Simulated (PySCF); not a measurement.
# ZnH: the SCF solver's settings, part 2 of 3

PySCF 2.14.0; each run moves one setting of the base script, with the edits that it forces. Earlier steps stand in the parts before.

**4. Initial guess hcore**

Variant 2 changes initial guess: minao → hcore.

The input, input.py:

```python
from pyscf import gto, scf, mcscf

mol = gto.M(
    atom='Zn 0 0 0; H 0 0 1.51',
    basis='pcseg-1',
    charge=0,
    spin=1,
    verbose=4,
)
mf = scf.ROHF(mol)
mf.init_guess = 'hcore'
mf.kernel()
mc = mcscf.CASCI(mf, 8, 9)
mc.kernel()
mc.analyze()
mf.dip_moment()
print('orbital energies (hartree):', mf.mo_energy[..., max(0, mol.nelec[1]-3):mol.nelec[0]+3].round(4))
```

The run is started by

```bash
$ python input.py
```

Output:

```text
[... 7 set-up lines left out, the same as in an earlier log ...]
[INPUT] symmetry False subgroup None
[... 12 set-up lines left out, the same as in an earlier log ...]
******** <class 'pyscf.scf.rohf.ROHF'> ********
method = ROHF
initial guess = hcore
[... 13 set-up lines left out, the same as in an earlier log ...]
Initial guess from hcore.
[... 1 set-up line left out, the same as in an earlier log ...]
WARN: HOMO -22.9081041509112 >= LUMO -22.9081041509112
[... 1 set-up line left out, the same as in an earlier log ...]
init E= -1753.10402547064
  HOMO = 1.01719477520813  LUMO = 1.09634557734594  gap/eV = 2.15380
cycle= 1 E= -1743.91453703036  delta_E= 9.19  |g|= 4.54  |ddm|= 13.3
  HOMO = -1.54453877351676  LUMO = -1.53731590965001  gap/eV = 0.19654
cycle= 2 E= -1774.60921126287  delta_E= -30.7  |g|= 2.75  |ddm|= 11.7
  HOMO = -0.335786421851783  LUMO = -0.165605993742319  gap/eV = 4.63085
cycle= 3 E= -1776.98524009525  delta_E= -2.38  |g|= 1.94  |ddm|= 2.65
  HOMO = -0.235344547839553  LUMO = 0.0151834754608896  gap/eV = 6.81721
cycle= 4 E= -1777.57957027767  delta_E= -0.594  |g|= 1.43  |ddm|= 1.19
  HOMO = -0.167485074365993  LUMO = 0.189987475394751  gap/eV = 9.72732
cycle= 5 E= -1778.03051629856  delta_E= -0.451  |g|= 0.487  |ddm|=  1.4
  HOMO = -0.112809662435175  LUMO = 0.213287288588734  gap/eV = 8.87355
cycle= 6 E= -1778.08418213798  delta_E= -0.0537  |g|= 0.128  |ddm|= 0.491
  HOMO = -0.107025774838994  LUMO = 0.226871454867785  gap/eV = 9.08581
cycle= 7 E= -1778.08957319435  delta_E= -0.00539  |g|= 0.0107  |ddm|= 0.144
  HOMO = -0.102838526066705  LUMO = 0.231686598553962  gap/eV = 9.10289
cycle= 8 E= -1778.08987839823  delta_E= -0.000305  |g|= 0.00407  |ddm|= 0.0552
  HOMO = -0.102101389341125  LUMO = 0.23218493799181  gap/eV = 9.09639
cycle= 9 E= -1778.08990462682  delta_E= -2.62e-05  |g|= 0.000982  |ddm|= 0.0174
  HOMO = -0.102248765696297  LUMO = 0.231936839774945  gap/eV = 9.09365
cycle= 10 E= -1778.08990597433  delta_E= -1.35e-06  |g|= 0.000133  |ddm|= 0.00404
  HOMO = -0.102210560992827  LUMO = 0.231968224638932  gap/eV = 9.09347
cycle= 11 E= -1778.08990600051  delta_E= -2.62e-08  |g|= 3.59e-05  |ddm|= 0.000752
  HOMO = -0.102203578805191  LUMO = 0.231974171672929  gap/eV = 9.09344
cycle= 12 E= -1778.08990600097  delta_E= -4.63e-10  |g|= 4.86e-06  |ddm|= 9.14e-05
  HOMO = -0.102203365674141  LUMO = 0.231975270039764  gap/eV = 9.09346
Extra cycle  E= -1778.08990600099  delta_E= -2.46e-11  |g|= 2.16e-06  |ddm|= 1.87e-05
converged SCF energy = -1778.08990600099

******** <class 'pyscf.mcscf.casci.CASCI'> ********
CAS (5e+4e, 8o), ncore = 11, nvir = 17
natorb = False
canonicalization = True
sorting_mo_energy = False
******** <class 'pyscf.fci.direct_spin1.FCISolver'> ********
max. cycles = 200
conv_tol = 1e-08
davidson only = False
linear dependence = 1e-12
level shift = 0.001
max iter space = 12
nroots = 1
pspace_size = 400
spin = None
Density matrix diagonal elements [1.99908005 1.99902249 1.99902249 1.98449053 0.99632552 0.00997431
 0.00997431 0.00211029]
CASCI converged
CASCI E = -1778.09891579556  E(CI) = -29.7383909087273  S^2 = 0.7500000
Natural occ [1.99939822 1.99902252 1.99902252 1.98531088 0.99521969 0.00997429
 0.00997428 0.0020776 ]
Natural orbital (expansion on meta-Lowdin AOs) in CAS space
               #1        #2        #3        #4        #5
0 Zn 1s         -0.00007  -0.00000   0.00000  -0.00044  -0.00038
0 Zn 2s          0.00040   0.00000  -0.00000   0.00190   0.00126
0 Zn 3s         -0.00139  -0.00000   0.00000  -0.00760  -0.00534
0 Zn 4s          0.07807   0.00000  -0.00000   0.59623   0.75863
0 Zn 5s         -0.00892  -0.00000   0.00000  -0.03956   0.12595
0 Zn 2px        -0.00000   0.00004  -0.00000   0.00000  -0.00000
0 Zn 2py        -0.00000   0.00000   0.00004   0.00000  -0.00000
0 Zn 2pz         0.00017   0.00000   0.00000   0.00035  -0.00058
0 Zn 3px         0.00000   0.00198  -0.00002  -0.00000   0.00000
0 Zn 3py         0.00000   0.00002   0.00198  -0.00000   0.00000
0 Zn 3pz        -0.00020   0.00000   0.00000  -0.00373   0.00385
0 Zn 4px         0.00000  -0.00127   0.00001   0.00000   0.00000
0 Zn 4py         0.00000  -0.00001  -0.00127   0.00000   0.00000
0 Zn 4pz         0.02427  -0.00000   0.00000   0.10703  -0.29640
0 Zn 3dxy       -0.00000   0.00000  -0.00000   0.00000  -0.00000
0 Zn 3dyz       -0.00000   0.01135   0.99990   0.00000   0.00000
0 Zn 3dz^2       0.95821   0.00000   0.00000  -0.26533   0.09225
0 Zn 3dxz       -0.00000   0.99990  -0.01135  -0.00000   0.00000
0 Zn 3dx2-y2    -0.00000   0.00000   0.00000   0.00000  -0.00000
0 Zn 4dxy       -0.00000   0.00000  -0.00000   0.00000  -0.00000
0 Zn 4dyz       -0.00000   0.00008   0.00719   0.00000   0.00000
0 Zn 4dz^2       0.00875  -0.00000   0.00000  -0.00568   0.07827
0 Zn 4dxz       -0.00000   0.00719  -0.00008   0.00000   0.00000
0 Zn 4dx2-y2    -0.00000  -0.00000   0.00000   0.00000  -0.00000
0 Zn 4f-3        0.00000  -0.00000  -0.00000   0.00000   0.00000
0 Zn 4f-2        0.00000  -0.00000   0.00000  -0.00000   0.00000
0 Zn 4f-1        0.00000  -0.00001  -0.00102  -0.00000  -0.00000
0 Zn 4f+0       -0.00043   0.00000  -0.00000   0.00081   0.00316
0 Zn 4f+1       -0.00000  -0.00102   0.00001   0.00000  -0.00000
0 Zn 4f+2        0.00000  -0.00000   0.00000  -0.00000   0.00000
0 Zn 4f+3        0.00000  -0.00000   0.00000   0.00000   0.00000
1 H 1s           0.27327   0.00000   0.00000   0.74603  -0.50498
1 H 2s           0.00472  -0.00000  -0.00000   0.05381  -0.21864
1 H 2px         -0.00000   0.00224  -0.00003   0.00000  -0.00000
1 H 2py         -0.00000   0.00003   0.00224   0.00000  -0.00000
1 H 2pz         -0.01700   0.00000  -0.00000  -0.03902   0.05705
               #6        #7        #8
0 Zn 1s         -0.00000   0.00000  -0.00062
0 Zn 2s          0.00000  -0.00000   0.00233
0 Zn 3s          0.00000   0.00000  -0.00880
0 Zn 4s          0.00000   0.00000   0.04165
0 Zn 5s         -0.00000   0.00000  -0.97975
0 Zn 2px         0.00100  -0.00001  -0.00000
0 Zn 2py         0.00001   0.00100  -0.00000
0 Zn 2pz        -0.00000   0.00000  -0.00013
0 Zn 3px        -0.00566   0.00006   0.00000
0 Zn 3py        -0.00006  -0.00566   0.00000
0 Zn 3pz         0.00000   0.00000   0.00060
0 Zn 4px         0.99685  -0.01132  -0.00000
0 Zn 4py         0.01132   0.99685   0.00000
0 Zn 4pz         0.00000   0.00000  -0.10075
0 Zn 3dxy        0.00000   0.00000  -0.00000
0 Zn 3dyz        0.00001   0.00114   0.00000
0 Zn 3dz^2       0.00000   0.00000   0.00679
0 Zn 3dxz        0.00114  -0.00001   0.00000
0 Zn 3dx2-y2    -0.00000   0.00000  -0.00000
0 Zn 4dxy        0.00000  -0.00000  -0.00000
0 Zn 4dyz       -0.00006  -0.00554   0.00000
0 Zn 4dz^2       0.00000   0.00000   0.03256
0 Zn 4dxz       -0.00554   0.00006   0.00000
0 Zn 4dx2-y2     0.00000   0.00000  -0.00000
0 Zn 4f-3        0.00000   0.00000   0.00000
0 Zn 4f-2       -0.00000  -0.00000  -0.00000
0 Zn 4f-1       -0.00000  -0.00035  -0.00000
0 Zn 4f+0       -0.00000  -0.00000   0.00157
0 Zn 4f+1       -0.00035   0.00000  -0.00000
0 Zn 4f+2        0.00000   0.00000  -0.00000
0 Zn 4f+3        0.00000  -0.00000   0.00000
1 H 1s          -0.00000  -0.00000  -0.06083
1 H 2s          -0.00000  -0.00000  -0.14241
1 H 2px          0.07804  -0.00089  -0.00000
1 H 2py          0.00089   0.07804   0.00000
1 H 2pz         -0.00000  -0.00000  -0.05514
<mo_coeff-mcscf|mo_coeff-hf>  1      1        1.00000000
<mo_coeff-mcscf|mo_coeff-hf>  2      2        0.99999999
<mo_coeff-mcscf|mo_coeff-hf>  3      3        1.00000000
<mo_coeff-mcscf|mo_coeff-hf>  4      4        1.00000000
<mo_coeff-mcscf|mo_coeff-hf>  5      5        0.99999999
<mo_coeff-mcscf|mo_coeff-hf>  6      6        0.99999948
<mo_coeff-mcscf|mo_coeff-hf>  7      7        1.00000000
<mo_coeff-mcscf|mo_coeff-hf>  8      8        1.00000000
<mo_coeff-mcscf|mo_coeff-hf>  9      9        0.99999948
<mo_coeff-mcscf|mo_coeff-hf>  10     10       1.00000000
<mo_coeff-mcscf|mo_coeff-hf>  11     11       1.00000000
<mo_coeff-mcscf|mo_coeff-hf>  12     12       1.00000000
<mo_coeff-mcscf|mo_coeff-hf>  13     13       1.00000000
<mo_coeff-mcscf|mo_coeff-hf>  14     14       1.00000000
<mo_coeff-mcscf|mo_coeff-hf>  15     15       1.00000000
<mo_coeff-mcscf|mo_coeff-hf>  16     16       1.00000000
<mo_coeff-mcscf|mo_coeff-hf>  17     17       1.00000000
<mo_coeff-mcscf|mo_coeff-hf>  18     18       1.00000000
<mo_coeff-mcscf|mo_coeff-hf>  19     19       1.00000000
<mo_coeff-mcscf|mo_coeff-hf>  20     20       0.99997207
<mo_coeff-mcscf|mo_coeff-hf>  21     21       0.99995650
<mo_coeff-mcscf|mo_coeff-hf>  22     22       0.99999800
<mo_coeff-mcscf|mo_coeff-hf>  23     23       0.99999800
<mo_coeff-mcscf|mo_coeff-hf>  24     24       1.00000000
<mo_coeff-mcscf|mo_coeff-hf>  25     25       1.00000000
<mo_coeff-mcscf|mo_coeff-hf>  26     26       0.99997865
<mo_coeff-mcscf|mo_coeff-hf>  27     27       0.99999799
<mo_coeff-mcscf|mo_coeff-hf>  28     28       0.99999799
<mo_coeff-mcscf|mo_coeff-hf>  29     29       0.99999733
<mo_coeff-mcscf|mo_coeff-hf>  30     31       0.99985180
<mo_coeff-mcscf|mo_coeff-hf>  31     30       0.99985180
<mo_coeff-mcscf|mo_coeff-hf>  32     32       1.00000000
<mo_coeff-mcscf|mo_coeff-hf>  33     33       1.00000000
<mo_coeff-mcscf|mo_coeff-hf>  34     34       0.99999999
<mo_coeff-mcscf|mo_coeff-hf>  35     35       0.99999999
<mo_coeff-mcscf|mo_coeff-hf>  36     36       0.99999990
** Largest CI components **
  [alpha occ-orbitals] [beta occ-orbitals]            CI coefficient
  [0 1 2 3 4]          [0 1 2 3]                       0.993217422843
 ** Mulliken pop on meta-lowdin orthogonal AOs  **
 ** Mulliken pop  **
pop of  0 Zn 1s           2.00000
pop of  0 Zn 2s           1.99999
pop of  0 Zn 3s           1.99981
pop of  0 Zn 4s           1.29092
pop of  0 Zn 5s           0.02120
pop of  0 Zn 2px          2.00000
pop of  0 Zn 2py          2.00000
pop of  0 Zn 2pz          2.00000
pop of  0 Zn 3px          1.99994
pop of  0 Zn 3py          1.99994
pop of  0 Zn 3pz          1.99998
pop of  0 Zn 4px          0.00998
pop of  0 Zn 4py          0.00998
pop of  0 Zn 4pz          0.11139
pop of  0 Zn 3dxy         1.99995
pop of  0 Zn 3dyz         1.99890
pop of  0 Zn 3dz^2        1.98403
pop of  0 Zn 3dxz         1.99890
pop of  0 Zn 3dx2-y2      1.99995
pop of  0 Zn 4dxy         0.00005
pop of  0 Zn 4dyz         0.00010
pop of  0 Zn 4dz^2        0.00632
pop of  0 Zn 4dxz         0.00010
pop of  0 Zn 4dx2-y2      0.00005
pop of  0 Zn 4f-3         0.00000
pop of  0 Zn 4f-2         0.00000
pop of  0 Zn 4f-1         0.00000
pop of  0 Zn 4f+0         0.00001
pop of  0 Zn 4f+1         0.00000
pop of  0 Zn 4f+2         0.00000
pop of  0 Zn 4f+3         0.00000
pop of  1 H 1s            1.50810
pop of  1 H 2s            0.05341
pop of  1 H 2px           0.00007
pop of  1 H 2py           0.00007
pop of  1 H 2pz           0.00685
 ** Mulliken atomic charges  **
charge of    0Zn =      0.56851
charge of    1H =     -0.56851
Mulliken spin population analysis on meta-Lowdin AOs:
 ** Mulliken pop on meta-lowdin orthogonal AOs  **
 ** Mulliken pop  **
pop of  0 Zn 1s           0.00000
pop of  0 Zn 2s           0.00000
pop of  0 Zn 3s           0.00003
pop of  0 Zn 4s           0.56428
pop of  0 Zn 5s           0.01739
pop of  0 Zn 2px         -0.00000
pop of  0 Zn 2py         -0.00000
pop of  0 Zn 2pz          0.00000
pop of  0 Zn 3px          0.00000
pop of  0 Zn 3py          0.00000
pop of  0 Zn 3pz          0.00002
pop of  0 Zn 4px          0.00051
pop of  0 Zn 4py          0.00051
pop of  0 Zn 4pz          0.08753
pop of  0 Zn 3dxy        -0.00000
pop of  0 Zn 3dyz         0.00026
pop of  0 Zn 3dz^2        0.00982
pop of  0 Zn 3dxz         0.00026
pop of  0 Zn 3dx2-y2      0.00000
pop of  0 Zn 4dxy         0.00000
pop of  0 Zn 4dyz         0.00000
pop of  0 Zn 4dz^2        0.00609
pop of  0 Zn 4dxz         0.00000
pop of  0 Zn 4dx2-y2     -0.00000
pop of  0 Zn 4f-3         0.00000
pop of  0 Zn 4f-2         0.00000
pop of  0 Zn 4f-1        -0.00000
pop of  0 Zn 4f+0         0.00001
pop of  0 Zn 4f+1        -0.00000
pop of  0 Zn 4f+2         0.00000
pop of  0 Zn 4f+3         0.00000
pop of  1 H 1s            0.26249
pop of  1 H 2s            0.04745
pop of  1 H 2px          -0.00000
pop of  1 H 2py          -0.00000
pop of  1 H 2pz           0.00336
 ** Mulliken atomic charges  **
charge of    0Zn =     29.31329
charge of    1H =      0.68671
spop of 0 Zn 1s         0.00000
spop of 0 Zn 2s         0.00000
spop of 0 Zn 3s         0.00003
spop of 0 Zn 4s         0.56428
spop of 0 Zn 5s         0.01739
spop of 0 Zn 2px       -0.00000
spop of 0 Zn 2py       -0.00000
spop of 0 Zn 2pz        0.00000
spop of 0 Zn 3px        0.00000
spop of 0 Zn 3py        0.00000
spop of 0 Zn 3pz        0.00002
spop of 0 Zn 4px        0.00051
spop of 0 Zn 4py        0.00051
spop of 0 Zn 4pz        0.08753
spop of 0 Zn 3dxy      -0.00000
spop of 0 Zn 3dyz       0.00026
spop of 0 Zn 3dz^2      0.00982
spop of 0 Zn 3dxz       0.00026
spop of 0 Zn 3dx2-y2    0.00000
spop of 0 Zn 4dxy       0.00000
spop of 0 Zn 4dyz       0.00000
spop of 0 Zn 4dz^2      0.00609
spop of 0 Zn 4dxz       0.00000
spop of 0 Zn 4dx2-y2   -0.00000
spop of 0 Zn 4f-3       0.00000
spop of 0 Zn 4f-2       0.00000
spop of 0 Zn 4f-1      -0.00000
spop of 0 Zn 4f+0       0.00001
spop of 0 Zn 4f+1      -0.00000
spop of 0 Zn 4f+2       0.00000
spop of 0 Zn 4f+3       0.00000
spop of 1 H 1s          0.26249
spop of 1 H 2s          0.04745
spop of 1 H 2px        -0.00000
spop of 1 H 2py        -0.00000
spop of 1 H 2pz         0.00336
Mulliken atomic spins:
spin of  0Zn =      0.68671
spin of  1H =      0.31329
Dipole moment(X, Y, Z, Debye): -0.00000, -0.00000, -1.60676
orbital energies (hartree): [-0.7896 -0.7896 -0.4317 -0.1022  0.232   0.232   0.2439]
```

It took 0.9 s on 1 thread, shared host.

This run: E(SCF) = -1778.089906 Eh (no change), 12 cycles, E(CAS) − E(SCF) = -0.00901 Eh, μ = 1.61 D (of the SCF density).

Natural occupations of the active orbitals: 2.00, 2.00, 2.00, 1.99, 1.00, 0.01, 0.01, 0.00. All lie within 0.1 of a whole number.

(Continued in part 3 of 3.)
